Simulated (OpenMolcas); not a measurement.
# C2H6AlCl (dimethylaluminum chloride): a chain of runs

Aim: a single-point energy (HF/ANO-RCC-MB), then the energy (CASSCF(2,2)/ANO-RCC-VDZP), then the energy along one coordinate (CASPT2(2,2)/ANO-RCC-VDZP), then the energy along one coordinate (SC-NEVPT2(2,2)/ANO-RCC-VDZP), then the energy along one coordinate (MC-PDFT[tPBE](2,2)/ANO-RCC-VDZP) of C2H6AlCl (dimethylaluminum chloride). 

The calculation is run with OpenMolcas 26.06.

## 1. Starting point

C2H6AlCl has 10 atoms, charge 0, and is taken as a singlet. As SMILES, `[CH3][Al]([CH3])[Cl]`. The shape is that of a PBE0-D4/def2-TZVP optimisation.

Bond lengths: C1–Al2 1.942 Å, Al2–C3 1.942 Å, Al2–Cl4 2.114 Å, C1–H5 1.092 Å, C1–H6 1.095 Å, C1–H7 1.095 Å, C3–H8 1.095 Å, C3–H9 1.093 Å, C3–H10 1.094 Å. Some angles: C1–Al2–C3 125.8°, C1–Al2–Cl4 117.8°, C3–Al2–Cl4 116.4°, Al2–C1–H5 112.5°, Al2–C1–H6 110.7°, Al2–C1–H7 110.7°, Al2–C3–H8 110.7°, Al2–C3–H9 112.6°, Al2–C3–H10 110.7°, H5–C1–H6 108.1°.

## 2. The energy at HF/ANO-RCC-MB (DKH2) (run 1)

File input.xyz:

```xyz
10

C     -0.517700     1.358200    -0.989200
Al    -0.252300    -0.446600    -0.322400
C      0.742200    -0.932200     1.273500
Cl    -1.112300    -2.038200    -1.415400
H     -1.121400     1.383800    -1.898300
H     -1.010200     1.981400    -0.235400
H      0.443800     1.835600    -1.206000
H      0.102400    -1.471200     1.979300
H      1.158700    -0.063300     1.788800
H      1.566900    -1.607500     1.025200
```

File step1.input:

```
&gateway
  coord=input.xyz
  basis=ANO-RCC-MB
  group=NoSym

&seward

&scf
  prorbitals=0

&localisation
  occupied
  freeze
  pipek-mezey

&localisation
  fileorb=$Project.LocOrb
  virtual
  pipek-mezey
```

Launch:

```sh
export MOLCAS_MEM=1860
pymolcas step1.input > step1.log
```

The log of the run:

```text
--- Start Module: gateway ---
[...]
--- Stop Module: gateway /rc=_RC_ALL_IS_WELL_ ---
[...]
      Basis functions           34
[...]
       Convergence after   8 Iterations
[...]
::    Total SCF energy                               -782.4755400283
[...]
      Total spin, S                                     0.0000000000
[...]
      Total electronic charge=   48.000000
      Total            charge=   -0.000000
[...]
      Dipole Moment (debye):
      Origin of the operator (angstrom)=   -0.4550   -0.8276   -0.5796
                   X=  1.1981E+00               Y=  2.2063E+00               Z=  1.5240E+00           Total=  2.9370E+00
      Quadrupole Moment (debye*angstrom):
[...]
--- Start Module: localisation ---
[...]
--- Stop Module: localisation /rc=_RC_ALL_IS_WELL_ ---
--- Start Module: localisation ---
[...]
--- Stop Module: localisation /rc=_RC_ALL_IS_WELL_ ---
[...]
```

Run time: 4.2 s. Hardware: 1 thread of Arm Neoverse V1, shared host; peak memory 0.38 GiB.

## 3. The energy at CASSCF(2,2)/ANO-RCC-VDZP (DKH2, RICD fitting) (run 2)

input.xyz is that of step 2.

File step2.inp:

```
* C2H6AlCl CASSCF

&GATEWAY
  COORD = input.xyz
  BASIS = ANO-RCC-MB
  GROUP = NoSym

&SEWARD

&RASSCF
  FILEORB = $CurrDir/step1.LocOrb
  ALTER = 2
  1 16 24
  1 25 32
  SPIN = 1
  NACTEL = 2 0 0
  INACTIVE = 23
  RAS2 = 2
  ORBLISTING = Nothing
>>> COPY $Project.RunFile RUNFIL1
>>> COPY $Project.RasOrb INPORB

&GATEWAY
  COORD = input.xyz
  BASIS = ANO-RCC-VDZP
  GROUP = NoSym
  RICD

&SEWARD
>>> COPY $Project.RunFile RUNFIL2

&EXPBAS

&RASSCF
  FILEORB = $Project.ExpOrb
  SPIN = 1
  NACTEL = 2 0 0
  INACTIVE = 23
  RAS2 = 2
  ORBLISTING = Nothing
```

Launch:

```sh
export MOLCAS_MEM=1860
pymolcas step2.inp > step2.log
```

The log of the run:

```text
--- Start Module: gateway ---
[...]
      Basis functions           34
[...]
      Number of active orbitals                  2
[...]
      Spin quantum number                      0.0
[...]
      Active orbitals                            2
[...]
      Number of CSFs                             3
[...]
      Number of root(s) required                 1
[...]
      Convergence after 11 iterations
[...]
      printout of CI-coefficients larger than  0.05 for root  1
      energy=    -782.489808
      conf/sym  11     Coeff  Weight
             1  20   0.99555 0.99112
             3  02  -0.09425 0.00888
      Natural orbitals and occupation numbers for root  1
      sym 1:   1.982235   0.017765
      ************************************************************************************************************************
      *                                                    Final results                                                     *
[...]
::    RASSCF root number  1 Total energy:   -782.48980750
[...]
      Basis functions           94
[...]
      Convergence after 12 iterations
[...]
      Natural orbitals and occupation numbers for root  1
      sym 1:   1.983106   0.016894
      ************************************************************************************************************************
      *                                                    Final results                                                     *
[...]
::    RASSCF root number  1 Total energy:   -782.67691543
[...]
      Total electronic charge=   48.000000
      Total            charge=   -0.000000
[...]
      Dipole Moment (debye):
      Origin of the operator (angstrom)=   -0.4550   -0.8276   -0.5796
                   X=  9.4905E-01               Y=  1.7285E+00               Z=  1.2100E+00           Total=  2.3136E+00
      Quadrupole Moment (debye*angstrom):
[...]
```

Wall time 13 s (1 thread of Arm Neoverse V1, shared host); peak memory 0.38 GiB.

## 4. The energy along one coordinate at CASPT2(2,2)/ANO-RCC-VDZP (DKH2, RICD fitting, ipea shift 0.25 Eh, pt2 variant SS) (run 3)

File step3.input:

```
* C2H6AlCl CASPT2
>>> EXPORT MOLCAS_PRINT=2
>>> COPY $CurrDir/step2.RasOrb $Project.RasOrb
>>> ForEach K in (1, 2, 3, 4, 5, 6, 7, 8, 9)

&gateway
 coord=$CurrDir/point$K.xyz
 basis=ANO-RCC-VDZP
 group=NoSym
 ricd

&seward

&rasscf
 fileorb=$Project.RasOrb
 spin=1
 nactel=2 0 0
 inactive=23
 ras2=2
 orblisting=Nothing

&caspt2
 imaginary=0.2
 frozen=12
>>> EndDo
```

Launch:

```sh
export MOLCAS_MEM=1860
pymolcas step3.input > step3.log
```

The log of the run:

```text
[...]
      Basis functions           94
[...]
      Number of active orbitals                  2
[...]
      Spin quantum number                      0.0
[...]
      Active orbitals                            2
[...]
      Number of CSFs                             3
[...]
      Number of root(s) required                 1
[...]
      Convergence after 11 iterations
[...]
      printout of CI-coefficients larger than  0.05 for root  1
      energy=    -782.665665
      conf/sym  11     Coeff  Weight
             1  20   0.99707 0.99414
             3  02  -0.07653 0.00586
      Natural orbitals and occupation numbers for root  1
      sym 1:   1.988286   0.011714
      ************************************************************************************************************************
      *                                                    Final results                                                     *
[...]
::    RASSCF root number  1 Total energy:   -782.66566498
[...]
::    CASPT2 Root  1     Total energy:   -783.15795116
[...]
      Convergence after 10 iterations
[...]
      Natural orbitals and occupation numbers for root  1
      sym 1:   1.983083   0.016917
      ************************************************************************************************************************
      *                                                    Final results                                                     *
[...]
      Convergence after 13 iterations
[...]
      Convergence after 11 iterations
[...]
      Convergence after 11 iterations
[...]
::    RASSCF root number  1 Total energy:   -782.52619090
[...]
::    CASPT2 Root  1     Total energy:   -783.00438946
[...]
      Convergence after 10 iterations
[...]
::    RASSCF root number  1 Total energy:   -782.51638820
[...]
      Reference weight:           0.84123
[...]
::    CASPT2 Root  1     Total energy:   -782.99251456
[...]
```

Wall time 84 s (1 thread of Arm Neoverse V1, shared host); peak memory 0.079 GiB.

The scan, from its lowest point:

```csv
H5–C1 (Å),energy (kJ/mol)
0.982,27.4
1.092,0.0
1.201,13.7
1.364,69.5
1.583,164.1
1.856,271.8
2.183,364.5
2.620,430.6
3.275,461.7
```

## 5. An energy scan at SC-NEVPT2(2,2)/ANO-RCC-VDZP (DKH2, RICD fitting, pt2 variant SC-NEVPT2) (run 4)

File step4.input:

```
>>> COPY $CurrDir/step2.RasOrb $Project.RasOrb
>>> ForEach K in (1, 2, 3, 4, 5, 6, 7, 8, 9)
&gateway
coord
$CurrDir/point$K.xyz
basis
ANO-RCC-VDZP
group
NoSym
ricd
&seward
&rasscf
fileorb
$Project.RasOrb
spin
1
nactel
2 0 0
inactive
23
ras2
2
orblisting
Nothing
&caspt2
sc-nevpt2
frozen
12
>>> EndDo
```

Launch:

```sh
export MOLCAS_MEM=1860
pymolcas step4.input > step4.log
```

The log of the run:

```text
--- Start Module: gateway ---
[...]
      Basis functions           94
[...]
      Number of active orbitals                  2
[...]
      Spin quantum number                      0.0
[...]
      Active orbitals                            2
[...]
      Number of CSFs                             3
[...]
      Number of root(s) required                 1
[...]
      Convergence after 11 iterations
[...]
      printout of CI-coefficients larger than  0.05 for root  1
      energy=    -782.665665
      conf/sym  11     Coeff  Weight
             1  20   0.99707 0.99414
             3  02  -0.07653 0.00586
      Natural orbitals and occupation numbers for root  1
      sym 1:   1.988286   0.011714
      ************************************************************************************************************************
      *                                                    Final results                                                     *
[...]
::    RASSCF root number  1 Total energy:   -782.66566498
[...]
::    SC-NEVPT2 Root  1     Total energy:   -783.15487089
[...]
      Convergence after 10 iterations
[...]
      Natural orbitals and occupation numbers for root  1
      sym 1:   1.983083   0.016917
      ************************************************************************************************************************
      *                                                    Final results                                                     *
[...]
      Convergence after 13 iterations
[...]
      Convergence after 11 iterations
[...]
      Convergence after 11 iterations
[...]
::    RASSCF root number  1 Total energy:   -782.52619090
[...]
::    SC-NEVPT2 Root  1     Total energy:   -783.00183308
[...]
      Convergence after 10 iterations
[...]
::    RASSCF root number  1 Total energy:   -782.51638820
[...]
::    SC-NEVPT2 Root  1     Total energy:   -782.99022357
[...]
```

It took 81 s on 1 thread of Arm Neoverse V1, shared host; peak memory 0.079 GiB.

The scan, from its lowest point:

```csv
H5–C1 (Å),energy (kJ/mol)
0.982,28.6
1.092,0.0
1.201,12.5
1.364,67.2
1.583,161.3
1.856,269.7
2.183,363.7
2.620,430.4
3.275,460.9
```

## 6. An energy scan at MC-PDFT[tPBE](2,2)/ANO-RCC-VDZP (DKH2, RICD fitting) (run 5)

File step5.input:

```
>>> COPY $CurrDir/step2.RasOrb $Project.RasOrb
>>> ForEach K in (1, 2, 3, 4, 5, 6, 7, 8, 9)

&GATEWAY
 Coord
 $CurrDir/point$K.xyz
 Basis
 ANO-RCC-VDZP
 Group
 NoSym
 RICD

&SEWARD

&RASSCF
 FileOrb
 $Project.RasOrb
 Spin
 1
 Nactel
 2 0 0
 Inactive
 23
 Ras2
 2
 OrbListing
 Nothing

&MCPDFT
 KSDFT
 T:PBE
>>> EndDo
```

Launch:

```sh
export MOLCAS_MEM=1860
pymolcas step5.input > step5.log
```

The log of the run:

```text
--- Start Module: gateway ---
[...]
      Basis functions           94
[...]
      Number of active orbitals                  2
[...]
      Spin quantum number                      0.0
[...]
      Active orbitals                            2
[...]
      Number of CSFs                             3
[...]
      Number of root(s) required                 1
[...]
      Convergence after 11 iterations
[...]
      printout of CI-coefficients larger than  0.05 for root  1
      energy=    -782.665665
      conf/sym  11     Coeff  Weight
             1  20   0.99707 0.99414
             3  02  -0.07653 0.00586
      Natural orbitals and occupation numbers for root  1
      sym 1:   1.988286   0.011714
      ************************************************************************************************************************
      *                                                    Final results                                                     *
[...]
::    RASSCF root number  1 Total energy:   -782.66566498
[...]
::    MCPDFT root number  1 Total energy:   -784.00287620
[...]
      Convergence after 10 iterations
[...]
      Natural orbitals and occupation numbers for root  1
      sym 1:   1.983083   0.016917
      ************************************************************************************************************************
      *                                                    Final results                                                     *
[...]
      Convergence after 13 iterations
[...]
      Convergence after 11 iterations
[...]
      Convergence after 11 iterations
[...]
::    RASSCF root number  1 Total energy:   -782.52619090
[...]
::    MCPDFT root number  1 Total energy:   -783.83981021
[...]
      Convergence after 10 iterations
[...]
::    RASSCF root number  1 Total energy:   -782.51638820
[...]
::    MCPDFT root number  1 Total energy:   -783.82710583
[...]
```

It took 92 s on 1 thread of Arm Neoverse V1, shared host; peak memory 0.079 GiB.

The scan, from its lowest point:

```csv
H5–C1 (Å),energy (kJ/mol)
0.982,27.3
1.092,0.0
1.201,13.5
1.364,69.2
1.583,165.3
1.856,278.1
2.183,379.9
2.620,455.4
3.275,488.7
```

## 7. Results

| quantity | value |
| --- | --- |
| run 1, HF/ANO-RCC-MB: total energy | -782.47554 Eh |
| run 1, HF/ANO-RCC-MB: dipole moment | 2.94 D |
| run 1, HF/ANO-RCC-MB: HOMO energy | -11.62 eV |
| run 1, HF/ANO-RCC-MB: LUMO energy | 1.60 eV |
| run 1, HF/ANO-RCC-MB: HOMO–LUMO gap | 13.22 eV |
| run 2, CASSCF(2,2)/ANO-RCC-VDZP: total energy | -782.67692 Eh |
| run 2, CASSCF(2,2)/ANO-RCC-VDZP: dipole moment (CASSCF density) | 2.31 D |
| run 3, CASPT2(2,2)/ANO-RCC-VDZP: lowest energy of the scan | -783.16838 Eh |
| run 4, SC-NEVPT2(2,2)/ANO-RCC-VDZP: lowest energy of the scan | -783.16577 Eh |
| run 5, MC-PDFT[tPBE](2,2)/ANO-RCC-VDZP: lowest energy of the scan | -784.01326 Eh |

**Reading.** Mulliken charges (run 1, HF/ANO-RCC-MB) run from -0.80 on C3 to +1.28 on Al2; they depend strongly on the basis. Mulliken charges (run 2, CASSCF(2,2)/ANO-RCC-VDZP) run from -0.41 on Cl4 to +0.77 on Al2.
